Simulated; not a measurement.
# Ba2FeWO6: one candidate structure, part 3 of 3

Aim: relax Ba2FeWO6 from this start, Sr2FeMoO6 type (I4/mmm, No. 139), and see where it ends.

DFT PBE, scalar-relativistic, plane waves, PAW. Earlier steps stand in the parts before.

**4. The relaxation**

File input.yaml:

```yaml
crystal:
  lattice:
    - [0.0, 4.0782223999, 4.0782223999]
    - [4.0782223999, 0.0, 4.0782223999]
    - [4.0782223999, 4.0782223999, 0.0]
  atoms:
    - { symbol: Ba, position: [0.75, 0.75, 0.75] }
    - { symbol: Ba, position: [0.25, 0.25, 0.25] }
    - { symbol: Fe, position: [0.0, 0.0, 0.0], spin: 3.85 }
    - { symbol: W, position: [0.5, 0.5, 0.5] }
    - { symbol: O, position: [0.2603904618, 0.2603904618, 0.7396095382] }
    - { symbol: O, position: [0.7396095382, 0.7396095382, 0.2603904618] }
    - { symbol: O, position: [0.2603904618, 0.7396095382, 0.2603904618] }
    - { symbol: O, position: [0.2603904618, 0.7396095382, 0.7396095382] }
    - { symbol: O, position: [0.7396095382, 0.2603904618, 0.7396095382] }
    - { symbol: O, position: [0.7396095382, 0.2603904618, 0.2603904618] }
basis:
  ecutwfc: 420
kpoints:
  mp_grid: { grid: [8, 8, 8] }
hamiltonian:
  xc: pbe
scf:
  occupations: { method: gaussian, width: 0.1 }
output:
  forces: true
  stress: true
  eigenvalues: true
  populations: true
magnetization:
  spin_polarized: true
relax:
  adjacent_minimum: "off"
  f_tol: 0.01
  max_steps: 80
  cell: { stress_tol: 0.05 }
```

Launch:

```sh
$ dft run input.yaml --threads 1 --pin off --max-ram 2560MiB --backend cpu --events-out ev --progress --plain --runs-dir out
```

What it wrote:

```text
Warning: RAYON_NUM_THREADS=1 ignored (pool sized by the plan → 1); use --threads N
Engine: dft, aarch64-unknown-linux-gnu
Pseudopotentials: kind: paw
Pseudopotential: Ba, paw, valence charge 10, recommended cutoff 420 eV (normal), Ba.paw
Pseudopotential: Fe, paw, valence charge 16, recommended cutoff 420 eV (normal), Fe.paw
Pseudopotential: W, paw, valence charge 14, recommended cutoff 420 eV (normal), W.paw
Pseudopotential: O, paw, valence charge 6, recommended cutoff 420 eV (normal), O.paw
Functional definition: PBE
  parameter kappa = 0.804
  parameter beta = 0.06672455060314922
  exchange = pbe_x(kappa = kappa, mu = beta*pi^2/3)
  correlation = pbe_c(beta = beta)
Crystal: 10 atoms, lattice volume = 135.657 Å³
Basis set: ecut = 420 eV, 2685 PW (Γ), exchange–correlation on 80×80×80 points (8 copies of the dense FFT grid, shifted against one another)
Bands: 55, of which v1, the nominal top of the filled ones, is band 43 counted from 1 (42 counted from 0)
Symmetry: 48 space group operations
Space group: Fm-3m (ITA 225), of the structure as read, at distance tolerance 5.1e-5 Å
Magnetic group: BNS 225.116 (UNI 1618), of the structure as read, at distance tolerance 5.1e-5 Å
k-points: 29 of 512
Non-local potential: Ba, projectors of the file, l = 0: 3, l = 1: 2, l = 2: 2, l = 3: 2
Non-local potential: Fe, projectors of the file, l = 0: 3, l = 1: 2, l = 2: 3, l = 3: 1
Non-local potential: W, projectors of the file, l = 0: 3, l = 1: 2, l = 2: 2, l = 3: 1
Non-local potential: O, projectors of the file, l = 0: 2, l = 1: 2, l = 2: 1
PAW form: soft (Blöchl's): semilocal exchange-correlation on the pseudo side does not see the compensation charge
PAW one-centre angular grid: Ba, 194 points (default); XC on 64 Gauss nodes
PAW one-centre angular grid: Fe, 590 points (default); XC on 64 Gauss nodes
PAW one-centre angular grid: W, 590 points (default); XC on 64 Gauss nodes
PAW one-centre angular grid: O, 110 points (default); XC on 64 Gauss nodes
Initial density: superposition of atomic densities (chi_scale 0.1, normalization cell, long waves kept (reshape's long-wave potential 0.01 eV rms))
Starting moments: Σ|m| = 3.85 μB on 1 of 10 sites
Initial wavefunctions: pseudopotential atomic-orbital guess
Functional: x = pbe(κ = 0.804, μ = 0.2195149727645171), c = pbe(β = 0.06672455060314922)
SCF iter   1: F=—  HF=-30185.504203 eV  |F-HF|=—  |Δ(HF+E_count)|=         —  Δρ=6.05e-2 (↑6.05e-2 ↓5.59e-2)  dr2=3.66e1  dr2_m=1.51e-1  M=4.000 μB ∫|m|=4.004 μB  β_m=0.30  ethr=3.10e-3  ⟨swp⟩=11.3  Hψ=16019  notcnv=0
Mixer restart at iter 1: flushing history
preconditioner: auto → Kerker (q_TF=auto, 2.529 Å⁻¹)  [metal: Δε(μ)=0.023 eV  Ē_g=12.045 eV  σ=0.100 eV  W_gap=0.13  n_scr=26 (ndim 8)  ℏωp=25.9 eV  f_vac=0.000  D(μ)=6.42/eV (n_scr^D=58)]
spin=Collinear: Kerker preconditioning applied to the charge; magnetization (m = ρ↑ − ρ↓) channel mixes plain (no charge-response kernel on spin).
SCF iter   2: F=—  HF=-30181.718588 eV  |F-HF|=—  |Δ(HF+E_count)|=    3.79e0  Δρ=3.64e-2 (↑3.64e-2 ↓3.50e-2)  dr2=1.78e1  dr2_m=6.54e-2  M=4.000 μB ∫|m|=4.036 μB  β_m=0.52  ethr=3.10e-3  ⟨swp⟩=4.5  Hψ=7292  notcnv=0  defer=269
SCF iter   3: F=—  HF=-30178.076734 eV  |F-HF|=—  |Δ(HF+E_count)|=    3.64e0  Δρ=1.13e-2 (↑1.05e-2 ↓1.13e-2)  dr2=1.02e0  dr2_m=1.82e-2  M=4.000 μB ∫|m|=4.222 μB  β_m=0.55  ethr=3.10e-3  ⟨swp⟩=4.3  Hψ=8191  notcnv=0  defer=267
SCF iter   4: F=—  HF=-30177.897627 eV  |F-HF|=—  |Δ(HF+E_count)|=   1.79e-1  Δρ=1.00e-2 (↑5.69e-3 ↓1.00e-2)  dr2=3.33e-1  dr2_m=1.70e-2  M=4.000 μB ∫|m|=4.342 μB  β_m=0.69  ethr=1.19e-3  ⟨swp⟩=3.4  Hψ=6781  notcnv=0  defer=270
SCF iter   5: F=—  HF=-30177.900687 eV  |F-HF|=—  |Δ(HF+E_count)|=   3.06e-3  Δρ=3.51e-3 (↑2.86e-3 ↓3.51e-3)  dr2=8.24e-2  dr2_m=4.64e-3  M=4.000 μB ∫|m|=4.398 μB  β_m=0.77  ethr=3.88e-4  ⟨swp⟩=3.6  Hψ=6087  notcnv=0  defer=270
SCF iter   6: F=—  HF=-30177.871554 eV  |F-HF|=—  |Δ(HF+E_count)|=         —  Δρ=1.85e-3 (↑1.45e-3 ↓1.85e-3)  dr2=1.18e-2  dr2_m=2.33e-4  M=4.000 μB ∫|m|=4.420 μB  β_m=0.77  ethr=9.58e-5  ⟨swp⟩=2.4  Hψ=5956  notcnv=0  defer=282
Mixer restart at iter 6: flushing history
SCF iter   7: F=—  HF=-30177.875415 eV  |F-HF|=—  |Δ(HF+E_count)|=   3.86e-3  Δρ=8.42e-4 (↑6.43e-4 ↓8.42e-4)  dr2=2.86e-3  dr2_m=3.39e-4  M=4.000 μB ∫|m|=4.415 μB  β_m=0.89  ethr=1.37e-5  ⟨swp⟩=2.0  Hψ=5898  notcnv=0  defer=281
SCF iter   8: F=—  HF=-30177.875581 eV  |F-HF|=—  |Δ(HF+E_count)|=   1.66e-4  Δρ=1.13e-3 (↑5.56e-4 ↓1.13e-3)  dr2=3.38e-3  dr2_m=1.87e-4  M=4.000 μB ∫|m|=4.401 μB  β_m=0.94  ethr=3.32e-6  ⟨swp⟩=2.0  Hψ=5819  notcnv=0  defer=281
SCF iter   9: F=—  HF=-30177.875171 eV  |F-HF|=—  |Δ(HF+E_count)|=   4.10e-4  Δρ=6.85e-4 (↑4.37e-4 ↓6.85e-4)  dr2=9.75e-4  dr2_m=3.73e-5  M=4.000 μB ∫|m|=4.406 μB  β_m=0.85  ethr=3.32e-6  ⟨swp⟩=2.0  Hψ=5885  notcnv=0  defer=281
SCF iter  10: F=—  HF=-30177.875313 eV  |F-HF|=—  |Δ(HF+E_count)|=   1.43e-4  Δρ=1.90e-4 (↑1.32e-4 ↓1.90e-4)  dr2=1.48e-4  dr2_m=5.89e-6  M=4.000 μB ∫|m|=4.405 μB  β_m=0.82  ethr=1.13e-6  ⟨swp⟩=2.1  Hψ=5880  notcnv=0  defer=277
SCF iter  11: F=—  HF=-30177.875302 eV  |F-HF|=—  |Δ(HF+E_count)|=   1.18e-5  Δρ=1.33e-4 (↑7.83e-5 ↓1.33e-4)  dr2=5.96e-5  dr2_m=1.39e-6  M=4.000 μB ∫|m|=4.405 μB  β_m=0.91  ethr=1.72e-7  ⟨swp⟩=2.0  Hψ=5536  notcnv=0  defer=277
SCF iter  12: F=—  HF=-30177.875307 eV  |F-HF|=—  |Δ(HF+E_count)|=   5.50e-6  Δρ=7.75e-6 (↑5.46e-6 ↓7.75e-6)  dr2=1.83e-7  dr2_m=2.70e-8  M=4.000 μB ∫|m|=4.404 μB  β_m=0.96  ethr=6.93e-8  ⟨swp⟩=2.1  Hψ=4834  notcnv=0  defer=277
SCF iter  13: F=—  HF=-30177.875307 eV  |F-HF|=—  |Δ(HF+E_count)|=   1.06e-7  Δρ=3.30e-6 (↑1.98e-6 ↓3.30e-6)  dr2=2.30e-8  dr2_m=5.80e-9  M=4.000 μB ∫|m|=4.404 μB  β_m=0.98  ethr=2.13e-10  ⟨swp⟩=2.9  Hψ=5738  notcnv=0  defer=277
SCF iter  14: F=-30177.875307 eV  HF=-30177.875307 eV  |F-HF|=2.15e-8  |Δ(HF+E_count)|=   1.82e-8  Δρ=3.34e-6 (↑7.34e-7 ↓3.34e-6)  dr2=2.87e-8  dr2_m=2.61e-9  M=4.000 μB ∫|m|=4.404 μB  ethr=2.67e-11  ⟨swp⟩=16.4  Hψ=19255  notcnv=0
SCF 1 converged in 14 iterations: F = -30177.875307 eV  dr2 = 2.87e-8
relax step   1: F+E_penalty+E_count = -30177.87530726 eV  Δ(F+E_penalty+E_count) = +0.000e0 eV  max|allowed force component| = 3.773e-4 eV/Å  Δτ_max = 0.0000 Å  P = +0.121 GPa  Ω = 135.657 Å³  (14 SCF iters, dr2 threshold 1.00e-7 eV, accepted)
[... 15 lines left out ...]
relax step   2: F+E_penalty+E_count = -30177.87491538 eV  Δ(F+E_penalty+E_count) = +3.919e-4 eV  max|allowed force component| = 5.404e-3 eV/Å  Δτ_max = 0.0002 Å  P = -0.025 GPa  Ω = 135.788 Å³  energy of the carried Pulay correction = -4.345e-4 eV  (7 SCF iters, dr2 threshold 3.66e-8 eV, accepted)
[... 13 lines left out ...]
relax step   3: F+E_penalty+E_count = -30177.87566189 eV  Δ(F+E_penalty+E_count) = -7.465e-4 eV  max|allowed force component| = 5.410e-3 eV/Å  Δτ_max = 0.0000 Å  P = -0.020 GPa  Ω = 135.788 Å³  stress off target by 1.95e-2 GPa  SCF on the basis re-selected at this cell (its energy is not comparable with the rows above)  (8 SCF iters)
basis re-selected at this cell: Δ(F+E_penalty+E_count) = -7.465e-4 eV, ΔP = +0.005 GPa vs the last step (what re-selecting the basis moved, of the pressure what is left beyond the Pulay correction that the steps carried, after the strain that the cell walked since its last selection, with what the two solves' SCF thresholds leave and, on support functions, any second-order correction that the steps lacked; it is no measure of the basis error at this ecutwfc). This SCF's stress stands 1.95e-2 GPa from its target on what of the cell is left free (relax.cell.stress_tol is 5.00e-2 GPa) and its largest allowed force component is 5.41e-3 eV/Å (relax.f_tol is 1.00e-2 eV/Å): within both
SCF converged after 8 iterations
Magnetization: 4.0000 μB (45.0000 up, 41.0000 down)
Absolute magnetization: 4.4079 μB (∫|ρ↑−ρ↓|, with the PAW one-centre terms)
Spin contamination: 0.1533 ħ² per cell (⟨S²⟩ above its minimum at these occupations)
Per-site moments (μB) at R_I (Å): [(-0.004598498008559239, 1.1904400500407153), (-0.004598498008559317, 1.1904400500407153), (3.4983870781231006, 0.8764575733799811), (-0.0727139049702091, 0.8063488349388663), (0.07054621775959553, 0.8063488349388663), (0.07054621775959544, 0.8063488349388666), (0.07054621775959537, 0.8063488349388663), (0.07054621775959544, 0.8063488349388666), (0.07054621775959535, 0.8063488349388666), (0.07054621775959545, 0.8063488349388663)]
Free energy (F): -30177.875662 eV
Harris-Foulkes:  -30177.875662 eV  (|F-HF|=1.82e-11)
Internal energy: -30177.867019 eV  (E = F + TS)
E sigma→0 (E₀):  -30177.871340 eV
Entropy (-TS):   -0.008643 eV (-0.864 meV/atom)
Fermi energy:    12.592445 eV
--- Per-component energies (eV) ---
  E_band       = -478.566408
  E_kinetic    = 2176.905907
  E_local      = -6524.782818  (includes V_loc(G=0)·N_el)
  E_nonlocal   = 629.161592
  E_hartree    = 2589.048790
  E_xc         = -1163.471404
  E_vxc        = -1226.319585  (∫ρ·V_xc dr)
  E_paw        = -21330.577525  (= ΣΔE_a)
  E_vpaw       = -711.644395  (= ΣTr[D̂ρ^β])
  E_aug_tail   = 0.015228  (compensation charges beyond the density's cutoff)
  E_ewald      = -6554.166788
  E_smearing   = -0.008643  (= −TS)
  E_closure    = -0.000000  (closes the sum)
  Σ components = -30177.875662   (vs F -30177.875662, Δ=0.00e0)
--- Forces (eV/Å), atoms counted from 1 ---
  atom   1  Ba    -0.00000000    -0.00000000     0.00000000
  atom   2  Ba     0.00000000     0.00000000    -0.00000000
  atom   3  Fe     0.00000000    -0.00000000    -0.00000000
  atom   4  W      0.00000000    -0.00000000    -0.00000000
  atom   5  O     -0.00000000    -0.00000000     0.00541047
  atom   6  O      0.00000000     0.00000000    -0.00541047
  atom   7  O     -0.00000000     0.00541047     0.00000000
  atom   8  O     -0.00541047    -0.00000000     0.00000000
  atom   9  O      0.00000000    -0.00541047     0.00000000
  atom  10  O      0.00541047     0.00000000    -0.00000000
  max |Σ_I F_I| component: 2.02e-17 eV/Å
--- Stress (GPa, compression-positive) ---
       -0.019542      -0.000000      -0.000000
       -0.000000      -0.019542      -0.000000
       -0.000000      -0.000000      -0.019542
  P = ⅓ Tr σ = -0.0195 GPa (-0.195 kbar)
--- Band table (eV; the first three rows and the last of 58) ---
  k-point 0 ↑: bands = ["-77.5098", "-63.7456", "-43.5449", "-43.5449", "-43.5449", "-27.9752", "-27.9752", "-27.9752", "-14.6072", "-14.4022", "-6.9780", "-6.2857", "-6.2857", "-5.8266", "-5.8266", "-5.8266", "-0.3947", "-0.3947", "-0.3947", "0.2231", "0.2231", "0.2231", "4.8264", "5.5212", "5.5212", "7.0495", "7.0495", "7.0495", "7.6871", "7.6871", "7.6871", "9.0453", "9.0453", "9.0453", "9.1530", "9.1530", "9.1530", "9.8040", "9.8040", "9.8040", "10.1117", "10.1117", "10.1117", "10.2732", "10.2732", "13.8141", "13.8141", "13.8141", "15.3151", "15.3151", "16.4262", "16.7135", "16.7135", "16.7135", "18.7071"]
[... 3 lines left out ...]
--- Relaxed structure (2 steps of the walk, 2 accepted, 1 SCFs on fresh bases) ---
  F+E_penalty+E_count = -30177.87566189 eV   max|allowed force component| = 5.410e-3 eV/Å   (the final SCF, on the basis selected at the relaxed cell)
  cell:  # Å, volume = 135.7878 Å³
    - [-1.7833802115134566e-34, 4.07953068683357, 4.07953068683357]
    - [4.07953068683357, -8.916901057567283e-35, 4.07953068683357]
    - [4.07953068683357, 4.07953068683357, -1.4012273090462876e-34]
  atoms:
    - { symbol: Ba, position: [0.75, 0.75, 0.75] }
    - { symbol: Ba, position: [0.25, 0.25, 0.25] }
    - { symbol: Fe, position: [9.9694370442385e-22, -9.969437044238527e-22, -3.3231456814128134e-22] }
    - { symbol: W, position: [0.5, 0.5, 0.5] }
    - { symbol: O, position: [0.26041544917088155, 0.26041544917088155, 0.7395845508291184] }
    - { symbol: O, position: [0.7395845508291186, 0.7395845508291186, 0.26041544917088144] }
    - { symbol: O, position: [0.26041544917088155, 0.7395845508291184, 0.26041544917088155] }
    - { symbol: O, position: [0.26041544917088144, 0.7395845508291186, 0.7395845508291186] }
    - { symbol: O, position: [0.7395845508291186, 0.26041544917088144, 0.7395845508291186] }
    - { symbol: O, position: [0.7395845508291184, 0.26041544917088155, 0.26041544917088155] }
--- Löwdin populations: 10 sites ---
  site symbol       q [e]    m [muB]
     0     Ba      8.2524    -0.0030
     1     Ba      8.2524    -0.0030
     2     Fe     14.7613     3.6316
     3      W     12.3921    -0.1681
     4      O      6.9218     0.0922
     5      O      6.9218     0.0922
     6      O      6.9218     0.0922
     7      O      6.9218     0.0922
     8      O      6.9218     0.0922
     9      O      6.9218     0.0922
  spilling = 0.009431 (of n_electrons = 86.000000)
```

Wall time 1.7 min (1 thread of Arm Neoverse V2, shared host); peak memory 0.68 GiB.

Step by step:

| step | energy from step 1 (eV/cell) | largest force component (eV/Å) | pressure (GPa) | volume (Å³) |
| --- | --- | --- | --- | --- |
| 1 | 0.0000 | 0.0004 | 0.12 | 135.66 |
| 2 | 0.0004 | 0.0054 | -0.03 | 135.79 |
| 3 | -0.0004 | 0.0054 | -0.02 | 135.79 |

Step 1 is the start. Step 3 repeats the geometry before it on a plane-wave basis chosen anew for that cell, so its energy need not be comparable with the rows above.

Lengths and angles in the start's conventional setting:

|  | before | after | change |
| --- | --- | --- | --- |
| a (Å) | 8.156 | 8.159 | 0.0 % |
| b (Å) | 8.156 | 8.159 | 0.0 % |
| c (Å) | 8.156 | 8.159 | 0.0 % |
| volume (Å³/atom) | 13.57 | 13.58 | +0.1 % |
| shortest distance (Å) | 1.954 | 1.955 | 0.0 % |
| space group (0.01 Å) | Fm-3m | Fm-3m | same |

Forces and stress were held to the start's 48 operations: a distortion of lower symmetry was not tested.

Per atom:

```tsv
atom	moment in the atom's sphere (μB)	Löwdin electrons
Ba1	0.00	8.25
Ba2	0.00	8.25
Fe3	3.50	14.76
W4	-0.07	12.39
O5	0.07	6.92
O6	0.07	6.92
O7	0.07	6.92
O8	0.07	6.92
O9	0.07	6.92
O10	0.07	6.92
```

The Löwdin counts miss 0.81 of the 86 electrons, which the atomic orbitals do not span, so they are no charges.

**5. Results**

What follows sums up all 3 parts. Changes of volume or cell count from the first structure of part 1.

Formation energies count from the elements, computed with the same settings in runs not shown here.

```
                          quantity                                                                      value
               cell (conventional)  a = 8.159 Å, b = 8.159 Å, c = 8.159 Å, α = 90.00°, β = 90.00°, γ = 90.00°
                       space group                                                            Fm-3m (No. 225)
                            volume                                                              13.58 Å³/atom
                   gap on the mesh                                                               none (metal)
formation energy from the elements                                                             -2.367 eV/atom
                    largest moment                                                                    3.50 μB
```

The structure ended in another space group than at the start: I4/mmm to Fm-3m. With -2.37 eV/atom it lies under the elements, which doesn't yet make it stable against other compounds of them. The runs treat W without spin-orbit coupling. With one magnetic atom in the cell only ferromagnetic order fits, and no U was applied, so an antiferromagnetic state was not tested. Without a U such compounds often come out metallic though many are antiferromagnetic insulators.
